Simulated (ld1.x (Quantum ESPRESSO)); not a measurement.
**Pseudopotential generation for gadolinium: PAW, LDA (PW92)**

Do these settings give a usable potential? It is generated, then checked for transferability, scattering, ghosts and hardness.

Program: ld1.x (Quantum ESPRESSO) 7.5. Reference atom: LDA (PW92), scalar-relativistic, spherical and spin-unpolarised. All values are calculated.

## (1) The atom and the settings

Typed settings, in words:

* element: gadolinium (Gd, Z = 64)
* type: PAW
* frozen core: [Kr] 4d10
* valence charge: 18
* reference configuration: 4f8 5s2 5p6 5d0 6s2 6p0
* partial waves: 5s (bound): rcut 1.44, rcutus 1.94 bohr; 6s (bound): rcut 1.44, rcutus 1.94 bohr; 5p (bound): rcut 2.24, rcutus 2.52 bohr; 6p (bound, empty): rcut 2.24, rcutus 2.52 bohr; 5d (bound, empty): rcut 2.64, rcutus 2.94 bohr; 5d channel at 3.55 Ry: rcut 2.64, rcutus 2.94 bohr; 4f (bound): rcut 0.96, rcutus 1.20 bohr; 4f channel at 0.1 Ry: rcut 0.96, rcutus 1.20 bohr
* local potential: all-electron potential smoothed inside 2.52 bohr (lloc = -1)
* core correction: Bessel-smoothed model core, default radius (core density twice the valence density)
* augmentation charge: BESSEL, radius 1.00 bohr

The nodes and maxima of the atom's own shells, from an earlier all-electron run, set the scale for the radii.

All-electron outer shells of the reference configuration (LDA (PW92), scalar-relativistic, ld1.x):

| shell | level (eV) | outermost node (bohr) | outermost maximum (bohr) |
| --- | --- | --- | --- |
| 4p | -268.70 | 0.29 | 0.54 |
| 4d | -140.73 | 0.27 | 0.56 |
| 5s | -46.20 | 0.66 | 1.21 |
| 5p | -24.42 | 0.70 | 1.37 |
| 6s | -3.81 | 1.63 | 3.50 |
| 4f | -3.11 | – | 0.57 |
| 5d | -1.59 | 0.80 | 2.15 |
| 6p | -1.23 | 1.99 | 4.85 |

## (2) Generation

File Gd.in:

```
 &input
   title='Gd', zed=64., rel=1, dft='PW', iswitch=3,
   config='[Xe] 4f8 5d0 6s2 6p0',
   nld=4, rlderiv=3.20, eminld=-5.0, emaxld=5.0, deld=0.02
 /
 &inputp
   pseudotype=3, lpaw=.true., tm=.true., lloc=-1, rcloc=2.52,
   nlcc=.true., new_core_ps=.true.,
   which_augfun='BESSEL', rmatch_augfun=1.00,
   file_pseudopw='Gd.UPF', file_wfcaegen='ae.wfc', file_wfcncgen='nc.wfc', file_beta='beta', file_chi='chi', file_wfcusgen='us.wfc'
 /
8
5S  1  0   2.00   0.00  1.44  1.94  0.0
6S  2  0   2.00   0.00  1.44  1.94  0.0
5P  2  1   6.00   0.00  2.24  2.52  0.0
6P  3  1   0.00   0.00  2.24  2.52  0.0
5D  3  2   0.00   0.00  2.64  2.94  0.0
5D  3  2   0.00   3.55  2.64  2.94  0.0
4F  4  3   8.00   0.00  0.96  1.20  0.0
4F  4  3   0.00   0.10  0.96  1.20  0.0
 &test
   configts(1)='4f8 5s2 5p6 5d0 6s2 6p0'
 /
```

Run with:

```
$ ld1.x < Gd.in > Gd.out
```

What the program wrote to Gd.out (without the banner and most projector matrices):

```text
     Program LD1 v.7.5
     --------------------------- All-electron run ----------------------------

     Gd
     scalar relativistic calculation

     atomic number is 64.00
     dft =PW   lsd =0 sic =0 latt =0  beta=0.20 tr2=1.0E-14
     Exchange-correlation= PW
                           (   1   4   0   0   0   0   0)
     mesh =1263 r(mesh) = 101.10069 a.u. xmin = -7.00 dx = 0.01250
     1 Ry =  13.60569312 eV, c = 137.03599908

     n l     nl                  e(Ry)          e(Ha)          e(eV)
     1 0     1S 1( 2.00)     -3678.6994     -1839.3497    -50051.2546
     2 0     2S 1( 2.00)      -607.0586      -303.5293     -8259.4528
     2 1     2P 1( 6.00)      -540.3968      -270.1984     -7352.4728
     3 0     3S 1( 2.00)      -134.0902       -67.0451     -1824.3896
     3 1     3P 1( 6.00)      -113.4393       -56.7197     -1543.4206
     4 0     4S 1( 2.00)       -26.5503       -13.2752      -361.2357
     4 1     4P 1( 6.00)       -19.7492        -9.8746      -268.7014
     3 2     3D 1(10.00)       -86.1238       -43.0619     -1171.7740
     5 0     5S 1( 2.00)        -3.3959        -1.6980       -46.2039
     5 1     5P 1( 6.00)        -1.7945        -0.8973       -24.4161
     4 2     4D 1(10.00)       -10.3431        -5.1716      -140.7253
     4 3     4F 1( 8.00)        -0.2283        -0.1141        -3.1059
     5 2     5D 1( 0.00)        -0.1168        -0.0584        -1.5886
     6 0     6S 1( 2.00)        -0.2799        -0.1399        -3.8081
     6 1     6P 1( 0.00)        -0.0905        -0.0453        -1.2319

     final scf error:  5.0E-15 reached in  36 iterations

     Etot =  -22527.411753 Ry,  -11263.705876 Ha, -306501.051165 eV

     Ekin =   24185.747943 Ry,   12092.873971 Ha,  329063.864457 eV
     Encl =  -54996.817700 Ry,  -27498.408850 Ha, -748269.824365 eV
     Eh   =    8766.260908 Ry,    4383.130454 Ha,  119271.055750 eV
     Exc  =    -482.602904 Ry,    -241.301452 Ha,   -6566.147008 eV

     normalization and overlap integrals

     s(1S/1S) =  1.000000  <r> =   0.0219  <r2> =    0.0007  r(max) =   0.0140
     s(2S/2S) =  1.000000  <r> =   0.0933  <r2> =    0.0103  r(max) =   0.0794
     s(2P/2P) =  1.000000  <r> =   0.0824  <r2> =    0.0083  r(max) =   0.0642
     s(3S/3S) =  1.000000  <r> =   0.2446  <r2> =    0.0684  r(max) =   0.2239
     s(3P/3P) =  1.000000  <r> =   0.2432  <r2> =    0.0685  r(max) =   0.2212
     s(4S/4S) =  1.000000  <r> =   0.5538  <r2> =    0.3463  r(max) =   0.5174
     s(4P/4P) =  1.000000  <r> =   0.5866  <r2> =    0.3915  r(max) =   0.5372
     s(3D/3D) =  1.000000  <r> =   0.2212  <r2> =    0.0575  r(max) =   0.1788
     s(5S/5S) =  1.000000  <r> =   1.3521  <r2> =    2.0606  r(max) =   1.2106
     s(5P/5P) =  1.000000  <r> =   1.6029  <r2> =    2.9311  r(max) =   1.3718
     s(4D/4D) =  1.000000  <r> =   0.6389  <r2> =    0.4740  r(max) =   0.5577
     s(4F/4F) =  1.000000  <r> =   0.9410  <r2> =    1.2455  r(max) =   0.5718
     s(5D/5D) =  1.000000  <r> =   3.3356  <r2> =   14.1241  r(max) =   2.1514
     s(6S/6S) =  1.000000  <r> =   4.1558  <r2> =   19.6688  r(max) =   3.5030
     s(6P/6P) =  1.000000  <r> =   5.8891  <r2> =   39.9297  r(max) =   4.8482

     ------------------------ End of All-electron run ------------------------

     --------------------- Generating PAW atomic setup --------------------

      Generating local potential from pseudized AE potential:
      Matching radius rcloc =   2.5200

      Local pseudo, rcloc= 2.500 Estimated cut-off energy=     3.98 Ry

      Computing core charge for nlcc:

       r > 0.82 : true rho core
      Core charge pseudized with two Bessel functions
      Integrated core pseudo-charge :  26.26
      Wfc-us  5S rcutus= 1.947  Estimated cut-off energy=    14.10 Ry
      Wfc-us  6S rcutus= 1.947  Estimated cut-off energy=    27.22 Ry
      Wfc-us  5P rcutus= 2.500  Estimated cut-off energy=    13.60 Ry
      Wfc-us  6P rcutus= 2.500  Estimated cut-off energy=    25.03 Ry
      Wfc-us  5D rcutus= 2.904  Estimated cut-off energy=    13.41 Ry
      Wfc-us  5D rcutus= 2.904  Estimated cut-off energy=    13.86 Ry
      Wfc-us  4F rcutus= 1.211  Estimated cut-off energy=   107.62 Ry
      Wfc-us  4F rcutus= 1.211  Estimated cut-off energy=   110.21 Ry

     Required augmentation: BESSEL   radius:    1.000000
     Suggested rho cutoff for augmentation: 153.48 Ry

     Estimated PAW energy = -668.384428 Ryd

     The PAW screened D coefficients
     2.71003     0.95444     0.00000     0.00000     0.00000     0.00000
     0.00000     0.00000
     0.95444     0.29501     0.00000     0.00000     0.00000     0.00000
     0.00000     0.00000
     0.00000     0.00000    -0.56228     0.10488     0.00000     0.00000
     0.00000     0.00000
     0.00000     0.00000     0.10488    -0.02469     0.00000     0.00000
     0.00000     0.00000
     0.00000     0.00000     0.00000     0.00000    -0.07902     0.02037
     0.00000     0.00000
     0.00000     0.00000     0.00000     0.00000     0.02037     0.47046
     0.00000     0.00000
     0.00000     0.00000     0.00000     0.00000     0.00000     0.00000
    -6.25272    -3.45099
     0.00000     0.00000     0.00000     0.00000     0.00000     0.00000
    -3.45099    -1.90976

     The PAW descreened D coefficients (US)
    -3.55119    -1.15689     0.00000     0.00000     0.00000     0.00000
     0.00000     0.00000
    -1.15689    -0.43952     0.00000     0.00000     0.00000     0.00000
     0.00000     0.00000
     0.00000     0.00000     0.78611    -1.08673     0.00000     0.00000
     0.00000     0.00000
     0.00000     0.00000    -1.08673    -0.84622     0.00000     0.00000
     0.00000     0.00000
     0.00000     0.00000     0.00000     0.00000     0.73983     1.85109
     0.00000     0.00000
     0.00000     0.00000     0.00000     0.00000     1.85109     1.78849
     0.00000     0.00000
     0.00000     0.00000     0.00000     0.00000     0.00000     0.00000
    -3.38840    -1.77790
     0.00000     0.00000     0.00000     0.00000     0.00000     0.00000
    -1.77790    -0.93208

     ------------------- End of pseudopotential generation -------------------

     [... the all-electron block is printed once more ...]


     Computing logarithmic derivative in   3.18957
     Computing logarithmic derivative in   3.18957
     Computing the partial wave expansion
     R is outside the sphere for l=    0 j= 0.00
     R is outside the sphere for l=    0 j= 0.00
     R is outside the sphere for l=    1 j= 0.00
     R is outside the sphere for l=    1 j= 0.00
     R is outside the sphere for l=    2 j= 0.00
     R is outside the sphere for l=    2 j= 0.00
     R is outside the sphere for l=    3 j= 0.00
     R is outside the sphere for l=    3 j= 0.00

     ---------------------- Testing the pseudopotential ----------------------

     Gd
     scalar relativistic calculation

     atomic number is 64.00   valence charge is 18.00
     dft = SLA  PW   NOGX NOGC   lsd =0 sic =0 latt =0  beta=0.20 tr2=1.0E-14
     mesh =1263 r(mesh) = 101.10069 xmin = -7.00 dx = 0.01250

     n l     nl             e AE (Ry)        e PS (Ry)    De AE-PS (Ry)
     4 3     4F   1( 8.00)       -0.22828       -0.22823       -0.00005
     1 0     5S   1( 2.00)       -3.39593       -3.39597        0.00004
     2 1     5P   1( 6.00)       -1.79455       -1.79451       -0.00004
     3 2     5D   1( 0.00)       -0.11676       -0.11676       -0.00000
     2 0     6S   1( 2.00)       -0.27989       -0.27991        0.00002
     3 1     6P   1( 0.00)       -0.09055       -0.09058        0.00003

     eps = 5.6E-15  iter = 12

     Etot =  -22527.411753 Ry,  -11263.705876 Ha, -306501.051165 eV
     Etotps =  -668.384438 Ry,    -334.192219 Ha,   -9093.833553 eV

     Ekin =     430.676120 Ry,     215.338060 Ha,    5859.647118 eV
     Encl =    -825.826838 Ry,    -412.913419 Ha,  -11235.946537 eV
     Ehrt =     209.369259 Ry,     104.684629 Ha,    2848.613886 eV
     Ecxc =    -482.602978 Ry,    -241.301489 Ha,   -6566.148020 eV
     (Ecc =     -95.072218 Ry,     -47.536109 Ha,   -1293.523425 eV)

     ---------------------- End of pseudopotential test ----------------------
```

Run time: 3 s. Hardware: 1 thread of Neoverse-N1, shared host. This counts the later configuration tests of the new file too.

Partial waves on a coarse radial grid (AE all-electron, PS pseudo):

```
r (bohr)    6p AE    6p PS    5d AE   5d PS
   0.147  -0.0613  -0.0168   0.1419  0.0008
   0.294   0.0168  -0.0640  -0.0608  0.0062
   0.441   0.1040  -0.1321  -0.2135  0.0201
   0.588   0.0632  -0.2077  -0.1844  0.0453
   0.735  -0.0280  -0.2764  -0.0616  0.0829
   0.882  -0.1102  -0.3257   0.0820  0.1323
   1.029  -0.1621  -0.3474   0.2130  0.1912
   1.176  -0.1824  -0.3387   0.3200  0.2560
   1.323  -0.1770  -0.3027   0.4022  0.3224
   1.470  -0.1529  -0.2463   0.4622  0.3856
   1.617  -0.1164  -0.1786   0.5041  0.4418
   1.764  -0.0726  -0.1082   0.5314  0.4875
   1.911  -0.0251  -0.0416   0.5475  0.5211
   2.058   0.0235   0.0179   0.5550  0.5422
   2.205   0.0714   0.0704   0.5561  0.5518
   2.352   0.1173   0.1173   0.5522  0.5521
   2.499   0.1607   0.1607   0.5449  0.5458
   2.646   0.2010   0.2010   0.5350  0.5355
   2.793   0.2380   0.2380   0.5233  0.5234
   2.940   0.2717   0.2717   0.5104  0.5104
   3.087   0.3021   0.3021   0.4965  0.4965
   3.234   0.3293   0.3293   0.4822  0.4822
   3.381   0.3533   0.3533   0.4674  0.4674
   3.528   0.3743   0.3743   0.4525  0.4525
   3.675   0.3924   0.3924   0.4376  0.4376
   3.822   0.4079   0.4079   0.4226  0.4226
```

## (3) Testing the new file in other configurations

File Gd.test.in:

```
 &input
   title='Gd', zed=64., rel=1, dft='PW', iswitch=2,
   config='[Xe] 4f8 5d0 6s2 6p0'
 /
 &test
   file_pseudo='Gd.UPF', nconf=10,
   configts(1)='4f8 5s2 5p6 5d0 6s2 6p0',
   configts(2)='4f7 5s2 5p6 5d1 6s2 6p0',
   configts(3)='4f7 5s2 5p6 5d1 6s1 6p0',
   configts(4)='4f7 5s2 5p6 5d1 6s0 6p0',
   configts(5)='4f7 5s2 5p6 5d1 6s0 6p2',
   configts(6)='4f6 5s2 5p6 5d0 6s0 6p0',
   configts(7)='4f7 5s2 5p6 5d2 6s0 6p0',
   configts(8)='4f7 5s1 5p6 5d1 6s2 6p0',
   configts(9)='4f8 5s2 5p6 5d0 6s2 6p0', lsdts(9)=1,
   configts(10)='4f7 5s2 5p6 5d1 6s2 6p0', lsdts(10)=1
 /
```

Run with:

```
$ ld1.x < Gd.test.in > Gd.test.out
```

Gd.test.out, the pseudopotential blocks, each with the warnings that came before it:

```text
     ---------------------- Testing the pseudopotential ----------------------

     Gd
     scalar relativistic calculation

     atomic number is 64.00   valence charge is 18.00
     dft =SLA  PW   NOGX NOGC   lsd =0 sic =0 latt =0  beta=0.20 tr2=1.0E-14
     mesh =1263 r(mesh) = 101.10069 xmin = -7.00 dx = 0.01250

     n l     nl             e AE (Ry)        e PS (Ry)    De AE-PS (Ry)
     4 3     4F   1( 8.00)       -0.22828       -0.22823       -0.00005
     1 0     5S   1( 2.00)       -3.39593       -3.39597        0.00004
     2 1     5P   1( 6.00)       -1.79455       -1.79451       -0.00004
     3 2     5D   1( 0.00)       -0.11676       -0.11676       -0.00000
     2 0     6S   1( 2.00)       -0.27989       -0.27991        0.00002
     3 1     6P   1( 0.00)       -0.09055       -0.09058        0.00003

     eps = 6.8E-15  iter = 12

     Etot =  -22527.411753 Ry,  -11263.705876 Ha, -306501.051164 eV
     Etotps =  -668.384439 Ry,    -334.192219 Ha,   -9093.833561 eV

     Ekin =     430.676119 Ry,     215.338059 Ha,    5859.647108 eV
     Encl =    -825.826838 Ry,    -412.913419 Ha,  -11235.946537 eV
     Ehrt =     209.369259 Ry,     104.684630 Ha,    2848.613888 eV
     Ecxc =    -482.602978 Ry,    -241.301489 Ha,   -6566.148020 eV
     (Ecc =     -95.072218 Ry,     -47.536109 Ha,   -1293.523425 eV)

     ---------------------- End of pseudopotential test ----------------------

     Warning: n=1, l=0 expected 0 nodes, found 1
     Warning: n=4, l=3 expected 0 nodes, found 1
     ---------------------- Testing the pseudopotential ----------------------

     Gd
     [...]
     n l     nl             e AE (Ry)        e PS (Ry)    De AE-PS (Ry)
     4 3     4F   1( 7.00)       -0.65437       -0.69374        0.03937  !
     1 0     5S   1( 2.00)       -3.66558       -3.67207        0.00649  !
     2 1     5P   1( 6.00)       -2.01134       -2.02179        0.01045  !
     3 2     5D   1( 1.00)       -0.19773       -0.20218        0.00445
     2 0     6S   1( 2.00)       -0.31379       -0.31281       -0.00097
     3 1     6P   1( 0.00)       -0.10231       -0.10659        0.00428

     eps = 9.6E-15  iter = 25

     Etot =  -22527.130989 Ry,  -11263.565494 Ha, -306497.231173 eV
     Etotps =  -668.092779 Ry,    -334.046389 Ha,   -9089.865323 eV
     dEtot_ae =       0.280764 Ry
     dEtot_ps =       0.291660 Ry,   Delta E=      -0.010896 Ry

     [...]
     ---------------------- End of pseudopotential test ----------------------

     ---------------------- Testing the pseudopotential ----------------------

     Gd
     [...]
     n l     nl             e AE (Ry)        e PS (Ry)    De AE-PS (Ry)
     4 3     4F   1( 7.00)       -1.12646       -1.15813        0.03168  !
     1 0     5S   1( 2.00)       -4.13798       -4.14261        0.00463
     2 1     5P   1( 6.00)       -2.48238       -2.48834        0.00596  !
     3 2     5D   1( 1.00)       -0.63531       -0.63731        0.00199
     2 0     6S   1( 1.00)       -0.70149       -0.69945       -0.00204
     3 1     6P   1( 0.00)       -0.43262       -0.44432        0.01170  !

     eps = 4.9E-15  iter = 24

     Etot =  -22526.627544 Ry,  -11263.313772 Ha, -306490.381455 eV
     Etotps =  -667.590589 Ry,    -333.795294 Ha,   -9083.032682 eV
     dEtot_ae =       0.784209 Ry
     dEtot_ps =       0.793850 Ry,   Delta E=      -0.009641 Ry

     [...]
     ---------------------- End of pseudopotential test ----------------------

     ---------------------- Testing the pseudopotential ----------------------

     Gd
     [...]
     n l     nl             e AE (Ry)        e PS (Ry)    De AE-PS (Ry)
     4 3     4F   1( 7.00)       -1.67510       -1.68355        0.00845  !
     1 0     5S   1( 2.00)       -4.68673       -4.68460       -0.00213
     2 1     5P   1( 6.00)       -3.02722       -3.02137       -0.00585  !
     3 2     5D   1( 1.00)       -1.13223       -1.12460       -0.00762  !
     2 0     6S   1( 0.00)       -1.11719       -1.11063       -0.00657  !
     3 1     6P   1( 0.00)       -0.78825       -0.82642        0.03817  !

     eps = 4.3E-15  iter = 24

     Etot =  -22525.718320 Ry,  -11262.859160 Ha, -306478.010833 eV
     Etotps =  -666.684746 Ry,    -333.342373 Ha,   -9070.708067 eV
     dEtot_ae =       1.693433 Ry
     dEtot_ps =       1.699692 Ry,   Delta E=      -0.006259 Ry

     [...]
     ---------------------- End of pseudopotential test ----------------------
```

6 tests gave no usable energy difference (4f7 5s2 5p6 5d1 6s0 6p2; 4f6 5s2 5p6 5d0 6s0 6p0; 4f7 5s2 5p6 5d2 6s0 6p0; 4f7 5s1 5p6 5d1 6s2 6p0); the test run stopped with "negative rho".

Excitation and ionisation energies from 4f8 5s2 5p6 5d0 6s2 6p0, with the error of the potential. A star marks tests that logged a warning.

```tsv
valence configuration	charge	ΔE all-electron (eV)	error AE − PS (meV)
4f7 5s2 5p6 5d1 6s2 6p0 *	0	3.820	-148
4f7 5s2 5p6 5d1 6s1 6p0	+1	10.670	-131
4f7 5s2 5p6 5d1 6s0 6p0	+2	23.040	-85
```

## (4) Does it scatter like the atom?

Taken from the files of the generation run. The phase is arctan(r·u′/u) with u = r·R, unwrapped, with energies in Ry. A pole is an energy at which the radial function vanishes at the test radius. The pseudo phase is shifted by a multiple of π to meet the all-electron one at the reference energy. Levels narrower than the energy grid can be missing from the poles. Left out: s, p, where the overlap operator is not positive , so their phases aren't trusted. The last column is the largest difference on the grid between −1 and +1 Ry.

| channel | radius (bohr) | reference (Ry) | poles AE | poles PS | window around the reference with phases within 0.05 rad (Ry) | largest difference near zero (rad) |
| --- | --- | --- | --- | --- | --- | --- |
| d | 3.19 | -0.12 | 0.51, 4.98 | 0.49, 4.84 | below 2.0 | 0.008 |
| f | 3.19 | -0.23 | -0.20, 2.97 | -0.20, 2.99 | below 4.5 | 0.000 |

Phases (rad) along the scan:

```
E (Ry)    d AE    d PS    f AE    f PS
 -5.00   1.429   1.428   1.438   1.438
 -4.48   1.420   1.420   1.431   1.431
 -3.96   1.410   1.409   1.423   1.423
 -3.44   1.398   1.397   1.414   1.414
 -2.92   1.382   1.381   1.403   1.403
 -2.40   1.360   1.359   1.389   1.389
 -1.88   1.328   1.327   1.371   1.371
 -1.36   1.274   1.272   1.346   1.346
 -0.84   1.152   1.150   1.306   1.306
 -0.32   0.503   0.500   1.129   1.129
  0.20  -1.375  -1.378  -1.923  -1.923
  0.72  -1.647  -1.653  -2.141  -2.141
  1.24  -1.789  -1.801  -2.966  -2.964
  1.76  -2.004  -2.031  -4.233  -4.231
  2.28  -2.794  -2.889  -4.556  -4.554
  2.80  -4.153  -4.169  -4.683  -4.680
  3.32  -4.480  -4.480  -4.766  -4.761
  3.84  -4.596  -4.597  -4.848  -4.837
  4.36  -4.660  -4.664  -4.981  -4.948
  4.88  -4.705  -4.716  -5.415  -5.230
```

## (5) Cutoff and ghost test in a Bessel basis

This step uses the generator's waves and projectors in a separate script. Basis: spherical Bessel functions vanishing at 20 bohr, q² up to the cutoff; potential fixed at the reference.

No cutoffs are read. The overlap operator is not positive in s, p (lowest eigenvalue -0.758), so the test is not defined there. The ghost test is not conclusive.

## (6) What came out

| quantity | value |
| --- | --- |
| cutoffs | not determined |
| bound ghosts | not determined |
| largest test error (AE − PS) | -148 meV, for 4f7 5s2 5p6 5d1 6s2 6p0 (this test logged a warning) (6 tests unsolved) |
| largest phase difference near zero energy, channels read | 0.008 rad |
| lowest eigenvalue of the overlap (Bessel basis) | -0.758 (s) |

**Reading.** The overlap operator is not positive definite in s, p, so a plane-wave run would break down once the basis is large enough. The worst unpolarised test, 4f7 5s2 5p6 5d1 6s2 6p0, is off by 148 meV on 3.8 eV; by total energies transferability rates as poor. The test run broke off, so later configurations gave nothing; the verdict rests on few tests. No cutoffs are read. Ghosts could not be judged. Near zero energy the phases of the channels with partial waves that could be evaluated agree within 0.008 rad. These are tests on the free atom; a crystal test is still owed.
